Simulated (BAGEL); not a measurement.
# Si2H4ClF (SMILES F[SiH]([SiH3])Cl): a chain of runs

We compute the energy (HF/6-31G*), then a single-point energy (NEVPT2(2,2)/6-31G*) of Si2H4ClF. 

The results are computed with BAGEL 1.2.2.

2 further runs of the same task are left out: 2 set aside as unsound or not needed.

**1. The molecule**

The species is Si2H4ClF (8 atoms), meant as a singlet with charge 0. As SMILES, `F[SiH]([SiH3])Cl`. The Si2–Cl4 distance was set to 5.737 Å, away from the relaxed value. At this shape a bond of the SMILES string is far longer than usual.

Bond lengths: F1–Si2 1.597 Å, Si2–Si3 2.339 Å, Si2–H5 1.481 Å, Si3–H6 1.487 Å, Si3–H7 1.486 Å, Si3–H8 1.485 Å. Angles: F1–Si2–Si3 109.8°, F1–Si2–H5 107.2°, Si3–Si2–H5 115.4°, Si2–Si3–H6 110.0°, Si2–Si3–H7 108.3°, Si2–Si3–H8 109.2°, H6–Si3–H7 109.5°, H6–Si3–H8 109.9°, H7–Si3–H8 109.9°.

**2. The energy at HF/6-31G(d) (density fitting with svp-jkfit, spherical functions) (run 1)**

The input, input.json:

```json
{ "bagel": [

{
  "title": "molecule",
  "basis": "6-31gs.json",
  "df_basis": "svp-jkfit",
  "angstrom": true,
  "geometry": [
    { "atom": "F", "xyz": [    0.743171,    3.494029,    2.695973 ] },
    { "atom": "Si", "xyz": [    1.689271,    2.510029,    1.867073 ] },
    { "atom": "Si", "xyz": [    2.611171,    0.904229,    3.296073 ] },
    { "atom": "Cl", "xyz": [   -1.534100,   -0.130100,   -2.075900 ] },
    { "atom": "H", "xyz": [    2.668771,    3.352629,    1.142473 ] },
    { "atom": "H", "xyz": [    3.427871,    1.566129,    4.347073 ] },
    { "atom": "H", "xyz": [    3.475671,    0.003429,    2.490373 ] },
    { "atom": "H", "xyz": [    1.515571,    0.123129,    3.924373 ] }
  ]
},
{ "title": "hf" },
{ "title": "print", "file": "orbitals.molden", "orbitals": true }

]}
```

The basis set 6-31G* is read from a file made from the Basis Set Exchange's data (not shown).

Command:

```
BAGEL_NUM_THREADS=1 BAGEL input.json > input.out
```

The program printed, cut to the lines that bear on the results:

```text
* using 1 threads per process

  ===============================================================
  ===============================================================

  *** Geometry ***

  { "atom" : "F", "xyz" : [      1.404390,      6.602758,      5.094651 ] },
  { "atom" : "Si", "xyz" : [      3.192260,      4.743267,      3.528257 ] },
  { "atom" : "Si", "xyz" : [      4.934398,      1.708745,      6.228675 ] },
  { "atom" : "Cl", "xyz" : [     -2.899029,     -0.245853,     -3.922882 ] },
  { "atom" : "H", "xyz" : [      5.043246,      6.335551,      2.158961 ] },
  { "atom" : "H", "xyz" : [      6.477737,      2.959555,      8.214777 ] },
  { "atom" : "H", "xyz" : [      6.568066,      0.006480,      4.706123 ] },
  { "atom" : "H", "xyz" : [      2.864014,      0.232680,      7.415990 ] },

  Number of auxiliary basis functions:      533

  Since a DF basis is specified, we compute 2- and 3-index integrals:
    o Being stored without compression. Storage requirement is 0.025 GB

  Number of basis functions:       76
  Number of electrons      :       58

    * METHOD: MOLECULE                             0.29

  *** RHF ***

  === Nuclear Repulsion ===
   200.6307879688

      * DIIS with orbital gradients will be used.

  === RHF iteration (6-31gs.json) ===
      0      -1138.70346553          0.01820181           0.09
      1      -1138.22980324          0.01840031           0.09
      2      -1138.85858678          0.00679031           0.09
      3      -1138.91095345          0.00366812           0.09
      4      -1138.92881937          0.00101918           0.08
      5      -1138.93185424          0.00039580           0.08
      6      -1138.93350095          0.00043190           0.08
      7      -1138.92996913          0.00032830           0.09
      8      -1138.92991371          0.00065880           0.09
      9      -1138.92967047          0.00068561           0.09
     10      -1138.92977396          0.00071627           0.09
     11      -1138.93022586          0.00074801           0.08
     12      -1138.93019113          0.00021121           0.08
     13      -1138.93017759          0.00017115           0.08
     14      -1138.93050094          0.00017753           0.08
     15      -1138.93042610          0.00019955           0.08
     16      -1138.93016808          0.00016842           0.08
     17      -1138.92999637          0.00012358           0.08
     18      -1138.92986386          0.00012616           0.08
     19      -1138.92987609          0.00012947           0.08
     20      -1138.92980165          0.00004499           0.08
     21      -1138.92979666          0.00001346           0.08
     22      -1138.92979688          0.00001394           0.08
     23      -1138.92979627          0.00001302           0.08
     24      -1138.92979745          0.00001317           0.08
     25      -1138.92979706          0.00001154           0.08
     26      -1138.92979710          0.00001177           0.08
[... 18 lines of this table left out ...]
     45      -1138.92979520          0.00000008           0.08
     46      -1138.92979520          0.00000004           0.08
     47      -1138.92979520          0.00000005           0.08
     48      -1138.92979520          0.00000002           0.08
     49      -1138.92979520          0.00000001           0.08
     50      -1138.92979520          0.00000002           0.08
     51      -1138.92979520          0.00000001           0.08
     52      -1138.92979520          0.00000001           0.08
     53      -1138.92979520          0.00000001           0.08
     54      -1138.92979520          0.00000001           0.09
     55      -1138.92979520          0.00000001           0.08
     56      -1138.92979520          0.00000002           0.08
     57      -1138.92979520          0.00000001           0.08
    * SCF iteration converged.

    * Permanent dipole moment:
           (   -6.505245,    -3.658693,    -7.329423) a.u.

    * METHOD: HF                                   4.96

    * METHOD: PRINT                                0.02

  ===============================================================
```

It took 5.4 s on 1 thread of Arm Neoverse V1, shared host; peak memory 0.15 GiB.

**3. The energy at NEVPT2(2,2)/6-31G(d) (density fitting with svp-jkfit, spherical functions) (run 2)**

The input, calc.json:

```json
{ "bagel" : [

{
  "title" : "molecule",
  "basis" : "6-31gs.json",
  "df_basis" : "svp-jkfit",
  "angstrom" : true,
  "geometry" : [
    { "atom" : "F", "xyz" : [       0.743171,       3.494029,       2.695973 ] },
    { "atom" : "Si", "xyz" : [       1.689271,       2.510029,       1.867073 ] },
    { "atom" : "Si", "xyz" : [       2.611171,       0.904229,       3.296073 ] },
    { "atom" : "Cl", "xyz" : [      -1.534100,      -0.130100,      -2.075900 ] },
    { "atom" : "H", "xyz" : [       2.668771,       3.352629,       1.142473 ] },
    { "atom" : "H", "xyz" : [       3.427871,       1.566129,       4.347073 ] },
    { "atom" : "H", "xyz" : [       3.475671,       0.003429,       2.490373 ] },
    { "atom" : "H", "xyz" : [       1.515571,       0.123129,       3.924373 ] }
  ]
},

{
  "title" : "hf"
},

{
  "title" : "casscf",
  "nstate" : 1,
  "nact" : 2,
  "nclosed" : 28,
  "active" : [27, 30],
  "maxiter" : 200,
  "natocc" : true
},

{
  "title" : "nevpt2",
  "nstate" : 1,
  "nact" : 2,
  "nclosed" : 28,
  "active" : [27, 30],
  "maxiter" : 200,
  "natocc" : true,
  "ncore" : 16
},

{
  "title" : "print",
  "file" : "orbitals.molden",
  "orbitals" : true
}

]}
```

The basis set 6-31G* is read from a file made from the Basis Set Exchange's data (not shown).

Command:

```
BAGEL_NUM_THREADS=1 BAGEL calc.json > calc.out
```

The program printed:

```text
* using 1 threads per process

  ===============================================================
  ===============================================================

  *** Geometry ***

  { "atom" : "F", "xyz" : [      1.404390,      6.602758,      5.094651 ] },
  { "atom" : "Si", "xyz" : [      3.192260,      4.743267,      3.528257 ] },
  { "atom" : "Si", "xyz" : [      4.934398,      1.708745,      6.228675 ] },
  { "atom" : "Cl", "xyz" : [     -2.899029,     -0.245853,     -3.922882 ] },
  { "atom" : "H", "xyz" : [      5.043246,      6.335551,      2.158961 ] },
  { "atom" : "H", "xyz" : [      6.477737,      2.959555,      8.214777 ] },
  { "atom" : "H", "xyz" : [      6.568066,      0.006480,      4.706123 ] },
  { "atom" : "H", "xyz" : [      2.864014,      0.232680,      7.415990 ] },

  Number of auxiliary basis functions:      533

  Since a DF basis is specified, we compute 2- and 3-index integrals:
    o Being stored without compression. Storage requirement is 0.025 GB

  Number of basis functions:       76
  Number of electrons      :       58

    * METHOD: MOLECULE                             0.29

  *** RHF ***

  === Nuclear Repulsion ===
   200.6307879688

      * DIIS with orbital gradients will be used.

  === RHF iteration (6-31gs.json) ===
      0      -1138.70346553          0.01820181           0.09
      1      -1138.22980324          0.01840031           0.08
      2      -1138.85858678          0.00679031           0.09
      3      -1138.91095345          0.00366812           0.08
      4      -1138.92881937          0.00101918           0.08
      5      -1138.93185424          0.00039580           0.08
      6      -1138.93350095          0.00043190           0.08
      7      -1138.92996913          0.00032830           0.08
      8      -1138.92991371          0.00065880           0.08
      9      -1138.92967047          0.00068561           0.08
     10      -1138.92977396          0.00071627           0.08
     11      -1138.93022586          0.00074801           0.09
     12      -1138.93019113          0.00021121           0.08
     13      -1138.93017759          0.00017115           0.08
     14      -1138.93050094          0.00017753           0.08
     15      -1138.93042610          0.00019955           0.08
     16      -1138.93016808          0.00016842           0.08
     17      -1138.92999637          0.00012358           0.08
     18      -1138.92986386          0.00012616           0.09
     19      -1138.92987609          0.00012947           0.08
     20      -1138.92980165          0.00004499           0.08
     21      -1138.92979666          0.00001346           0.08
     22      -1138.92979688          0.00001394           0.08
     23      -1138.92979627          0.00001302           0.08
     24      -1138.92979745          0.00001317           0.08
     25      -1138.92979706          0.00001154           0.08
     26      -1138.92979710          0.00001177           0.08
     27      -1138.92979764          0.00001309           0.08
     28      -1138.92979588          0.00000713           0.09
     29      -1138.92979601          0.00000763           0.08
     30      -1138.92979534          0.00000345           0.08
     31      -1138.92979521          0.00000113           0.08
     32      -1138.92979523          0.00000145           0.08
     33      -1138.92979521          0.00000103           0.08
     34      -1138.92979520          0.00000045           0.08
     35      -1138.92979520          0.00000055           0.08
     36      -1138.92979520          0.00000035           0.08
     37      -1138.92979520          0.00000017           0.08
     38      -1138.92979520          0.00000017           0.08
     39      -1138.92979520          0.00000019           0.08
     40      -1138.92979520          0.00000020           0.08
     41      -1138.92979520          0.00000020           0.08
     42      -1138.92979520          0.00000021           0.08
     43      -1138.92979520          0.00000011           0.08
     44      -1138.92979520          0.00000013           0.08
     45      -1138.92979520          0.00000008           0.08
     46      -1138.92979520          0.00000004           0.08
     47      -1138.92979520          0.00000005           0.08
     48      -1138.92979520          0.00000002           0.08
     49      -1138.92979520          0.00000001           0.08
     50      -1138.92979520          0.00000002           0.08
     51      -1138.92979520          0.00000001           0.08
     52      -1138.92979520          0.00000001           0.08
     53      -1138.92979520          0.00000001           0.08
     54      -1138.92979520          0.00000001           0.08
     55      -1138.92979520          0.00000001           0.08
     56      -1138.92979520          0.00000002           0.08
     57      -1138.92979520          0.00000001           0.08
    * SCF iteration converged.

    * Permanent dipole moment:
           (   -6.505245,    -3.658693,    -7.329423) a.u.

    * METHOD: HF                                   4.90

  ---------------------------
      CASSCF calculation
  ---------------------------

    ==== Active orbitals : =====
         Orbital 27
         Orbital 30
    ============================

    * nstate   :      1
    * nclosed  :     28
    * nact     :      2
    * nvirt    :     46
  === CASSCF iteration (6-31gs.json) ===

    * Using the second-order algorithm

      0  0     -1138.97397824     2.02e-02      0.02

      1  0     -1139.04205106     1.07e-03      0.49

      2  0     -1139.04245935     1.23e-04      0.56

      3  0     -1139.04233062     1.41e-03      0.52

      4  0     -1139.04254031     1.49e-05      0.70

      5  0     -1139.04254085     1.57e-05      0.47

      6  0     -1139.04254089     1.36e-06      0.65

      7  0     -1139.04254089     6.25e-07      0.47

      8  0     -1139.04254089     2.90e-07      0.64

      9  0     -1139.04254089     1.31e-07      0.48

     10  0     -1139.04254089     6.08e-08      0.65

     11  0     -1139.04254089     2.75e-08      0.49

     12  0     -1139.04254089     1.27e-08      0.63

     13  0     -1139.04254089     5.76e-09      0.46

    * Second-order optimization converged. *

     guess   0:   closed 1.                   open ..

  === FCI iteration ===

      0  0     -1138.86004896     1.10e-01      0.00
      1  0     -1139.01185756     3.81e-02      0.00
      2  0 *   -1139.04254089     7.90e-17      0.00

     * ci vector, state   0, <S^2> = 0.0000
       2.    -0.7136277968
       .2     0.7005250657

    * METHOD: CASSCF                               7.43

    * freezing 16 orbitals

  === DF-NEVPT2 calculation ===

    * 3-index integral transformation done
    * assembly done

      NEVPT2 correlation energy:   -0.4228898358      0.11

          (+0)     -0.3528822153
          (+0)'    -0.0106991619
          (+1)     -0.0189777170
          (+1)'    -0.0000000000
          (+2)     -0.0000011290
          (-1)     -0.0403261829
          (-1)'     0.0000000000
          (-2)     -0.0000034297

      NEVPT2 total energy:       -1139.4654307289

    * METHOD: NEVPT2                               0.25

    * METHOD: PRINT                                0.02

  ===============================================================
```

It took 13 s on 1 thread of Arm Neoverse V1, shared host; peak memory 0.15 GiB.

**4. What came out**

| quantity | value |
| --- | --- |
| run 1, HF/6-31G*: total energy | -1138.92980 Eh |
| run 1, HF/6-31G*: dipole moment | 26.59 D |
| run 1, HF/6-31G*: HOMO energy | -6.04 eV |
| run 1, HF/6-31G*: LUMO energy | -4.47 eV |
| run 1, HF/6-31G*: HOMO–LUMO gap | 1.57 eV |
| run 2, NEVPT2(2,2)/6-31G*: total energy | -1139.46543 Eh |

**Reading.** One bond (run 1, HF/6-31G*) is far stretched, which a spin-restricted single reference describes badly; a broken-symmetry solution may lie lower.
